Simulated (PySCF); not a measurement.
# C4N4Pt (-2): ligand-field states

Aim: compute the ligand-field states of C4N4Pt (-2).

Programs: PySCF 2.14.0, with routines of our own; each step states its level. All values are computed. Atoms count from 0.

### Step 1. The starting structure

9 atoms, charge -2, states of the metal's open shell are computed; geometry from: model start, shaken.

### Step 2. Relaxing the molecule at PBE0-D3(BJ)/def2-SVP

The job: settings as JSON, then the geometry in Å.

```
{"job": {"xc": "PBE0", "basis": "def2-SVP", "d3": "d3bj", "grid": 1, "maxiter": 45, "solvent": "water", "kind": "geom"}, "charge": -2, "metal": "Pt", "open_shell": "d8"}
Pt     0.000020     0.004480    -0.004110
C      2.066640    -0.006820    -0.014870
N      3.245900     0.020100    -0.007380
C     -2.089310     0.007350     0.005350
N     -3.243420    -0.013960    -0.000440
C      0.010430     2.059840    -0.006860
N     -0.028520     3.225660    -0.027630
C     -0.003530    -2.099010     0.004070
N      0.002350    -3.247800    -0.037750
```

Run with:

```sh
OMP_NUM_THREADS=1 python lf_run.py task.json out
```

This one command runs all jobs of the session in turn.

Standard output:

```text
step   0  E = -490.40796552  max force = 0.070335
step   1  E = -490.41574747  max force = 0.013451
step   2  E = -490.41758520  max force = 0.002929
step   3  E = -490.41767631  max force = 0.001028
step   4  E = -490.41767513  max force = 0.001317
step   5  E = -490.41769734  max force = 0.000663
step   6  E = -490.41770746  max force = 0.000203
optimisation converged
```

It took 73 s on 1 thread of AMD EPYC 9R45, shared host; peak memory 1.1 GiB.

The steps of the relaxation:

| step | energy from step 0 (eV) | largest force component (eV/Å) |
| --- | --- | --- |
| 0 | 0.0000 | 3.6168 |
| 1 | -0.2118 | 0.6917 |
| 2 | -0.2618 | 0.1506 |
| 3 | -0.2642 | 0.0529 |
| 4 | -0.2642 | 0.0677 |
| 5 | -0.2648 | 0.0341 |
| 6 | -0.2651 | 0.0104 |

Distances of close pairs at the start and the end, largest changes first:

| bond | before (Å) | after (Å) | change (Å) |
| --- | --- | --- | --- |
| Pt0–C7 | 2.104 | 2.001 | -0.102 |
| Pt0–C3 | 2.089 | 2.001 | -0.088 |
| Pt0–C1 | 2.067 | 2.002 | -0.065 |
| Pt0–C5 | 2.055 | 2.002 | -0.054 |
| C7–N8 | 1.150 | 1.167 | +0.018 |
| C3–N4 | 1.154 | 1.167 | +0.013 |
| C1–N2 | 1.180 | 1.167 | -0.012 |
| C5–N6 | 1.167 | 1.167 | +0.001 |

Where it ended (Å):

| atom | x (Å) | y (Å) | z (Å) |
| --- | --- | --- | --- |
| Pt0 | -0.0034 | -0.0056 | -0.0071 |
| C1 | 1.9981 | -0.0022 | -0.0128 |
| N2 | 3.1653 | 0.0024 | -0.0142 |
| C3 | -2.0048 | -0.0093 | -0.0003 |
| N4 | -3.1720 | -0.0136 | 0.0022 |
| C5 | -0.0090 | 1.9960 | -0.0113 |
| N6 | -0.0160 | 3.1631 | -0.0170 |
| C7 | 0.0000 | -2.0069 | -0.0103 |
| N8 | 0.0023 | -3.1741 | -0.0188 |

| at the end point | value |
| --- | --- |
| point group (found at 0.08 Å tolerance) | D4h |
| rotational constants (GHz, main isotopes) | 1.340, 1.339, 0.670 |

### Step 3. Ligand-field states: state-averaged CASSCF in water

The job: settings as JSON, then the geometry in Å.

```
{"job": {"kind": "lf", "basis": {"metal": "x2c-TZVPall", "ligand": "x2c-SVPall"}, "nevpt": true, "solvent": "water"}, "charge": -2, "metal": "Pt", "open_shell": "d8"}
Pt     0.000000     0.000000     0.000000
C      2.001453     0.000000     0.000000
N      3.168649     0.000000     0.000000
C     -2.001453    -0.000000    -0.000000
N     -3.168649    -0.000000    -0.000000
C      0.000000     2.001453     0.000000
N      0.000000     3.168649     0.000000
C     -0.000000    -2.001453    -0.000000
N     -0.000000    -3.168649    -0.000000
```

Method: state-averaged CASSCF of the metal d shell, SC-NEVPT2 on the averaged canonical orbitals, state-interaction spin-orbit coupling.

Standard output:

```text
basis functions 193, electrons 132, active (8e, 5o)
stage 1: DIIS on the effective Fock matrix, level shift 0.30
cycle   1  E = -18773.5973511228  dE = -1.877e+04  max|g| = 3.438e+00
cycle   2  E = -18778.4658059148  dE = -4.868e+00  max|g| = 1.886e+00
cycle   3  E = -18779.3912377470  dE = -9.254e-01  max|g| = 2.116e+00
cycle   4  E = -18781.8466315643  dE = -2.455e+00  max|g| = 2.774e-01
cycle   5  E = -18781.9258302514  dE = -7.920e-02  max|g| = 1.947e-01
cycle   6  E = -18781.9508615311  dE = -2.503e-02  max|g| = 1.141e-01
cycle   7  E = -18782.0173105046  dE = -6.645e-02  max|g| = 9.451e-02
cycle   8  E = -18782.0710606183  dE = -5.375e-02  max|g| = 1.032e-01
cycle   9  E = -18782.1336639517  dE = -6.260e-02  max|g| = 1.040e-01
cycle  10  E = -18782.1664014133  dE = -3.274e-02  max|g| = 5.283e-02
cycle  11  E = -18782.1771666888  dE = -1.077e-02  max|g| = 3.645e-02
cycle  12  E = -18782.1812628132  dE = -4.096e-03  max|g| = 1.111e-02
cycle  13  E = -18782.1818631928  dE = -6.004e-04  max|g| = 6.101e-03
cycle  14  E = -18782.1819357239  dE = -7.253e-05  max|g| = 4.325e-03
cycle  15  E = -18782.1820190590  dE = -8.334e-05  max|g| = 2.667e-03
cycle  16  E = -18782.1820408019  dE = -2.174e-05  max|g| = 1.953e-03
cycle  17  E = -18782.1820455149  dE = -4.713e-06  max|g| = 1.334e-03
cycle  18  E = -18782.1820479009  dE = -2.386e-06  max|g| = 8.384e-04
cycle  19  E = -18782.1820490815  dE = -1.181e-06  max|g| = 4.892e-04
cycle  20  E = -18782.1820496301  dE = -5.486e-07  max|g| = 3.174e-04
cycle  21  E = -18782.1820498033  dE = -1.732e-07  max|g| = 2.225e-04
cycle  22  E = -18782.1820498804  dE = -7.706e-08  max|g| = 1.533e-04
cycle  23  E = -18782.1820499123  dE = -3.196e-08  max|g| = 1.016e-04
cycle  24  E = -18782.1820499318  dE = -1.947e-08  max|g| = 6.806e-05
cycle  25  E = -18782.1820499376  dE = -5.821e-09  max|g| = 4.357e-05
cycle  26  E = -18782.1820499416  dE = -3.991e-09  max|g| = 2.731e-05
cycle  27  E = -18782.1820499428  dE = -1.182e-09  max|g| = 1.601e-05
cycle  28  E = -18782.1820499433  dE = -4.911e-10  max|g| = 1.390e-05
cycle  29  E = -18782.1820499436  dE = -3.783e-10  max|g| = 8.637e-06
converged average energy = -18782.1820499436

 mult deg   label        CASSCF/cm-1   NEVPT2/cm-1
   1   1   1A1g                0.0           0.0
   3   1   3B1g            39538.7       51710.8
   3   2   3Eg             43540.8       53838.0
   1   1   1B1g            45948.6       56673.6
   3   1   3A2g            49162.2       57447.0
   1   2   1Eg             50928.7       59695.9
   1   1   1A2g            53327.5       60941.5
   3   1   3B2g            96167.5      113316.6
   3   2   3Eg             97363.1      113789.5
   3   1   3A2g           100055.6      115524.8
   1   1   1B2g           101467.5      117590.3
   3   2   3Eg            104855.1      119699.4
   1   2   1Eg            109710.3      123846.1
   1   1   1A1g           109695.4      124075.6
   1   1   1B1g           110565.7      124643.1
   1   1   1B2g           112089.8      126290.9
   1   1   1A1g           111254.9      126995.9
   1   2   1Eg            111837.7      127098.7
   1   1   1A1g           129700.9      140065.3

spin-orbit levels / cm-1
      0.00  x1  1A1g 0.99
  49005.17  x1  3B1g 0.70 3Eg 0.30
  49297.24  x2  3B1g 0.67 3Eg 0.30
  50934.30  x1  3Eg 0.84 3A2g 0.15
  51297.69  x1  3Eg 0.92 1A2g 0.08
  52093.50  x1  3Eg 0.53 1B1g 0.47
  53281.03  x2  3Eg 0.37 1Eg 0.25 3A2g 0.23
  59349.36  x1  3A2g 0.70 3Eg 0.24 3B1g 0.05
  59349.38  x1  3A2g 0.70 3Eg 0.24 3B1g 0.05
  59375.95  x1  3A2g 0.83 3Eg 0.15
  59540.49  x1  3Eg 0.70 3B1g 0.30
  61359.45  x1  1B1g 0.52 3Eg 0.47
  62412.67  x1  1A2g 0.92 3Eg 0.08
  62671.91  x1  1Eg 0.73 3B1g 0.13 3Eg 0.08
  62671.96  x1  1Eg 0.73 3B1g 0.13 3Eg 0.08
 108339.49  x1  3Eg 0.50 3B2g 0.43 1B1g 0.05
 108832.77  x1  3Eg 0.42 3B2g 0.35 3A2g 0.18
 108832.79  x1  3Eg 0.42 3B2g 0.35 3A2g 0.18
 109092.55  x1  3Eg 0.61 3A2g 0.34 1A1g 0.06
 111995.14  x1  1B2g 0.50 3Eg 0.48
 113836.13  x1  3Eg 0.95 3Eg 0.04
 114619.12  x1  3Eg 0.92 1B2g 0.05
 114906.85  x2  3B2g 0.46 3A2g 0.44 3Eg 0.05
 117073.53  x1  3B2g 0.39 3Eg 0.36 3Eg 0.13
 117450.74  x1  3Eg 0.52 3A2g 0.26 3Eg 0.15
 117852.16  x1  3Eg 0.44 3Eg 0.14 1Eg 0.13
 117852.18  x1  3Eg 0.44 3Eg 0.14 1Eg 0.13
 119120.17  x1  3Eg 0.34 3A2g 0.30 3Eg 0.12
 121177.67  x1  3Eg 0.77 3A2g 0.17 3Eg 0.05
 121177.71  x1  3Eg 0.77 3A2g 0.17 3Eg 0.05
```

Wall time 22 s (1 thread of AMD EPYC 9R45, shared host); peak memory 0.69 GiB.

Warnings kept with the result: an active orbital is not mainly the metal shell.

An active orbital is only 70 % metal, under the run's own bar for a metal shell, so levels, ζ, ground spin and magnetism of this run may not be those of the metal's shell and are not read here.

### Step 4. Ligand-field states: state-averaged CASSCF (basis x2c-TZVPall) in water

Settings changed since step 3:

```diff
@@ -1,2 +1,2 @@
-{"job": {"kind": "lf", "basis": {"metal": "x2c-TZVPall", "ligand": "x2c-SVPall"}, "nevpt": true, "solvent": "water"}, "charge": -2, "metal": "Pt", "open_shell": "d8"}
+{"job": {"kind": "lf", "basis": "x2c-TZVPall", "nevpt": true, "solvent": "water"}, "charge": -2, "metal": "Pt", "open_shell": "d8"}
 Pt     0.000000     0.000000     0.000000
```

With the program's defaults for keys left out, this is: state-averaged CASSCF of the metal d shell, SC-NEVPT2 on the averaged canonical orbitals, state-interaction spin-orbit coupling.

Standard output:

```text
basis functions 329, electrons 132, active (8e, 5o)
stage 1: DIIS on the effective Fock matrix, level shift 0.30
cycle   1  E = -18773.2284150740  dE = -1.877e+04  max|g| = 3.082e+00
cycle   2  E = -18777.7442999710  dE = -4.516e+00  max|g| = 2.003e+00
cycle   3  E = -18776.9136609222  dE =  8.306e-01  max|g| = 2.211e+00
cycle   4  E = -18782.1789399278  dE = -5.265e+00  max|g| = 4.449e-01
cycle   5  E = -18782.3603235079  dE = -1.814e-01  max|g| = 2.018e-01
cycle   6  E = -18782.4007061108  dE = -4.038e-02  max|g| = 9.174e-02
cycle   7  E = -18782.4129301386  dE = -1.222e-02  max|g| = 6.812e-02
cycle   8  E = -18782.4188258576  dE = -5.896e-03  max|g| = 5.751e-02
cycle   9  E = -18782.4213114826  dE = -2.486e-03  max|g| = 6.660e-02
cycle  10  E = -18782.4289240320  dE = -7.613e-03  max|g| = 9.908e-02
cycle  11  E = -18782.4258222324  dE =  3.102e-03  max|g| = 8.603e-02
cycle  12  E = -18782.4387439132  dE = -1.292e-02  max|g| = 1.290e-01
cycle  13  E = -18782.4269963689  dE =  1.175e-02  max|g| = 9.023e-02
cycle  14  E = -18782.4398602857  dE = -1.286e-02  max|g| = 1.311e-01
cycle  15  E = -18782.4303262386  dE =  9.534e-03  max|g| = 9.986e-02
stage 2: quasi-Newton rotations from the point of smallest gradient
cycle  17  E = -18782.4449000457  dE = -2.607e-02  max|g| = 1.477e-01
cycle  18  E = -18782.5016138330  dE = -5.671e-02  max|g| = 2.149e-01
cycle  20  E = -18782.5683704312  dE = -6.676e-02  max|g| = 2.067e-01
cycle  21  E = -18782.6202896676  dE = -5.192e-02  max|g| = 1.231e-01
cycle  23  E = -18782.6383023294  dE = -1.801e-02  max|g| = 2.498e-02
cycle  24  E = -18782.6387736786  dE = -4.713e-04  max|g| = 1.977e-02
cycle  25  E = -18782.6391590771  dE = -3.854e-04  max|g| = 2.467e-03
cycle  26  E = -18782.6391653114  dE = -6.234e-06  max|g| = 1.010e-03
cycle  27  E = -18782.6391669911  dE = -1.680e-06  max|g| = 6.030e-04
cycle  28  E = -18782.6391671755  dE = -1.844e-07  max|g| = 1.505e-04
cycle  29  E = -18782.6391672006  dE = -2.508e-08  max|g| = 4.517e-05
cycle  30  E = -18782.6391672104  dE = -9.779e-09  max|g| = 1.900e-05
cycle  31  E = -18782.6391672114  dE = -1.019e-09  max|g| = 7.822e-06
converged average energy = -18782.6391672114

 mult deg   label        CASSCF/cm-1   NEVPT2/cm-1
   1   1   1A1g                0.0           0.0
   3   1   3B1g            38517.3       49821.3
   3   2   3Eg             42660.1       52239.8
   1   1   1B1g            44971.2       54761.4
   3   1   3A2g            48195.0       55913.1
   1   2   1Eg             50119.5       58074.5
   1   1   1A2g            52395.4       59406.6
   3   1   3B2g            94168.1      109863.0
   3   2   3Eg             95492.7      110518.6
   3   1   3A2g            98283.3      112259.0
   1   1   1B2g            99514.2      114182.3
   3   2   3Eg            102975.8      116114.6
   1   2   1Eg            107837.3      120503.3
   1   1   1A1g           107813.3      120665.4
   1   1   1B1g           108829.3      121228.0
   1   1   1B2g           110246.4      122779.6
   1   1   1A1g           109263.9      123241.7
   1   2   1Eg            109933.6      123351.8
   1   1   1A1g           127836.6      136381.3

spin-orbit levels / cm-1
      0.00  x1  1A1g 0.99
  47204.25  x1  3B1g 0.71 3Eg 0.29
  47504.31  x2  3B1g 0.69 3Eg 0.28
  49350.58  x1  3Eg 0.84 3A2g 0.15
  49708.56  x1  3Eg 0.92 1A2g 0.08
  50351.84  x1  3Eg 0.51 1B1g 0.49
  51659.89  x2  3Eg 0.39 1Eg 0.24 3A2g 0.22
  57805.85  x2  3A2g 0.70 3Eg 0.25 3B1g 0.05
  57854.21  x1  3A2g 0.83 3Eg 0.15
  57884.00  x1  3Eg 0.71 3B1g 0.29
  59618.39  x1  1B1g 0.51 3Eg 0.49
  60894.33  x1  1A2g 0.92 3Eg 0.08
  61041.49  x2  1Eg 0.73 3B1g 0.12 3Eg 0.08
 104989.29  x1  3Eg 0.50 3B2g 0.43 1B1g 0.05
 105488.81  x2  3Eg 0.41 3B2g 0.36 3A2g 0.18
 105811.71  x1  3Eg 0.60 3A2g 0.33 1A1g 0.06
 108523.45  x1  1B2g 0.49 3Eg 0.48
 110585.49  x1  3Eg 0.95 3Eg 0.05
 111357.57  x1  3Eg 0.92 1B2g 0.05
 111559.61  x2  3B2g 0.46 3A2g 0.44 3Eg 0.05
 113624.33  x1  3Eg 0.38 3B2g 0.37 3Eg 0.12
 114017.68  x1  3Eg 0.60 3A2g 0.21 3Eg 0.12
 114517.49  x2  3Eg 0.43 3Eg 0.16 1Eg 0.13
 115694.54  x1  3A2g 0.35 3Eg 0.26 3Eg 0.14
 117689.24  x2  3Eg 0.75 3A2g 0.18 3Eg 0.06
 118067.59  x1  3Eg 0.58 3Eg 0.21 3B2g 0.17
 118134.55  x1  3Eg 0.95 3Eg 0.05
 121978.27  x1  1B2g 0.34 1B2g 0.33 3Eg 0.26
 122447.95  x1  1A1g 0.85 3A2g 0.08 1A1g 0.06
 122501.49  x2  1Eg 0.78 1Eg 0.12 3Eg 0.06
```

Wall time 57 s (1 thread of AMD EPYC 9R45, shared host); peak memory 1.3 GiB.

Warnings kept with the result: an active orbital is not mainly the metal shell.

An active orbital is only 64 % metal, under the run's own bar for a metal shell, so levels, ζ, ground spin and magnetism of this run may not be those of the metal's shell and are not read here.

### Step 5. Ligand-field states: state-averaged CASSCF (avg hs) in water

Settings changed since step 4:

```diff
@@ -1,2 +1,2 @@
-{"job": {"kind": "lf", "basis": "x2c-TZVPall", "nevpt": true, "solvent": "water"}, "charge": -2, "metal": "Pt", "open_shell": "d8"}
+{"job": {"kind": "lf", "basis": {"metal": "x2c-TZVPall", "ligand": "x2c-SVPall"}, "nevpt": true, "solvent": "water", "avg": "hs"}, "charge": -2, "metal": "Pt", "open_shell": "d8"}
 Pt     0.000000     0.000000     0.000000
```

Level: state-averaged CASSCF of the metal d shell, SC-NEVPT2 on the averaged canonical orbitals, state-interaction spin-orbit coupling.

Standard output:

```text
basis functions 193, electrons 132, active (8e, 5o)
stage 1: DIIS on the effective Fock matrix, level shift 0.30
cycle   1  E = -18773.6078369388  dE = -1.877e+04  max|g| = 3.438e+00
cycle   2  E = -18778.4901583886  dE = -4.882e+00  max|g| = 1.882e+00
cycle   3  E = -18779.4555081293  dE = -9.653e-01  max|g| = 2.103e+00
cycle   4  E = -18781.8594575411  dE = -2.404e+00  max|g| = 2.833e-01
cycle   5  E = -18781.9406210739  dE = -8.116e-02  max|g| = 2.003e-01
cycle   6  E = -18781.9646559478  dE = -2.403e-02  max|g| = 1.170e-01
cycle   7  E = -18781.9995367988  dE = -3.488e-02  max|g| = 9.062e-02
cycle   8  E = -18782.0669736559  dE = -6.744e-02  max|g| = 9.927e-02
cycle   9  E = -18782.1371148257  dE = -7.014e-02  max|g| = 1.053e-01
cycle  10  E = -18782.1809037603  dE = -4.379e-02  max|g| = 6.832e-02
cycle  11  E = -18782.1944185909  dE = -1.351e-02  max|g| = 3.180e-02
...
cycle  34  E = -18782.1977652779  dE =  8.622e-10  max|g| = 7.598e-05
cycle  35  E = -18782.1977652786  dE = -6.767e-10  max|g| = 6.950e-05
cycle  36  E = -18782.1977652741  dE =  4.515e-09  max|g| = 7.562e-05
cycle  37  E = -18782.1977652650  dE =  9.095e-09  max|g| = 8.834e-05
cycle  38  E = -18782.1977652537  dE =  1.130e-08  max|g| = 1.023e-04
cycle  39  E = -18782.1977652360  dE =  1.765e-08  max|g| = 1.187e-04
cycle  40  E = -18782.1977652131  dE =  2.293e-08  max|g| = 1.360e-04
stage 2: quasi-Newton rotations from the point of smallest gradient
cycle  42  E = -18782.1977652980  dE = -1.941e-08  max|g| = 4.739e-05
cycle  43  E = -18782.1977653004  dE = -2.397e-09  max|g| = 3.366e-05
cycle  44  E = -18782.1977653013  dE = -8.586e-10  max|g| = 3.402e-06
converged average energy = -18782.1977653013

 mult deg   label        CASSCF/cm-1   NEVPT2/cm-1
   1   1   1A1g                0.0           0.0
   3   1   3B1g            39384.8       51398.5
   3   2   3Eg             43348.9       53752.8
   1   1   1B1g            45860.7       56408.9
   3   1   3A2g            49058.7       57438.0
   1   2   1Eg             50875.2       59682.5
   1   1   1A2g            53311.3       60990.5
   3   1   3B2g            95920.2      113080.1
   3   2   3Eg             97086.9      113661.9
   3   1   3A2g            99822.1      115472.3
   1   1   1B2g           101277.4      117414.2
   3   2   3Eg            104669.1      119544.0
   1   2   1Eg            109603.6      123862.3
   1   1   1A1g           109563.2      124099.9
   1   1   1B1g           110416.4      124631.3
   1   1   1B2g           112004.4      126295.7
   1   1   1A1g           111092.1      126666.9
   1   2   1Eg            111694.7      126915.1
   1   1   1A1g           129776.0      140060.0

spin-orbit levels / cm-1
      0.00  x1  1A1g 0.99
  48752.04  x1  3B1g 0.71 3Eg 0.29
  49051.22  x1  3B1g 0.68 3Eg 0.29
  49051.23  x1  3B1g 0.68 3Eg 0.29
  50841.01  x1  3Eg 0.84 3A2g 0.15
  51205.21  x1  3Eg 0.92 1A2g 0.08
  51918.51  x1  3Eg 0.52 1B1g 0.48
  53186.92  x1  3Eg 0.39 1Eg 0.24 3A2g 0.22
  53186.93  x1  3Eg 0.39 1Eg 0.24 3A2g 0.22
  59330.49  x2  3A2g 0.70 3Eg 0.25 3B1g 0.05
  59376.71  x1  3A2g 0.83 3Eg 0.15
  59423.40  x1  3Eg 0.71 3B1g 0.29
  61210.67  x1  1B1g 0.51 3Eg 0.48
  62469.58  x1  1A2g 0.92 3Eg 0.08
  62638.50  x2  1Eg 0.73 3B1g 0.12 3Eg 0.08
 108150.25  x1  3Eg 0.50 3B2g 0.43 1B1g 0.05
 108660.20  x2  3Eg 0.42 3B2g 0.36 3A2g 0.17
 108959.22  x1  3Eg 0.61 3A2g 0.33 1A1g 0.06
 111806.40  x1  1B2g 0.50 3Eg 0.48
 113719.84  x1  3Eg 0.95 3Eg 0.04
 114504.31  x1  3Eg 0.92 1B2g 0.05
 114774.77  x2  3B2g 0.46 3A2g 0.44 3Eg 0.05
 116922.56  x1  3B2g 0.38 3Eg 0.36 3Eg 0.13
 117351.18  x1  3Eg 0.55 3A2g 0.24 3Eg 0.14
 117756.42  x2  3Eg 0.44 3Eg 0.15 3A2g 0.13
 119015.06  x1  3A2g 0.32 3Eg 0.31 3Eg 0.13
 121056.23  x1  3Eg 0.77 3A2g 0.17 3Eg 0.05
 121056.25  x1  3Eg 0.77 3A2g 0.17 3Eg 0.05
 121389.11  x1  3Eg 0.60 3Eg 0.21 3B2g 0.16
 121545.87  x1  3Eg 0.96 3Eg 0.04
```

Run time: 24 s. Hardware: 1 thread of AMD EPYC 9R45, shared host; peak memory 0.78 GiB.

Warnings kept with the result: an active orbital is not mainly the metal shell.

An active orbital is only 70 % metal, under the run's own bar for a metal shell, so levels, ζ, ground spin and magnetism of this run may not be those of the metal's shell and are not read here.

### Step 6. What came out

| quantity | value |
| --- | --- |
| point group | D4h |
| rotational constants (main isotopes) | 1.34, 1.34, 0.67 GHz |

In words: The optimisation took 6 steps and gained 0.265 eV; among the close pairs (by a distance rule), Pt0–C7 changed most, from 2.104 to 2.001 Å. Steps 3, 4, 5 are set aside: its active space failed the test for the metal's shell.
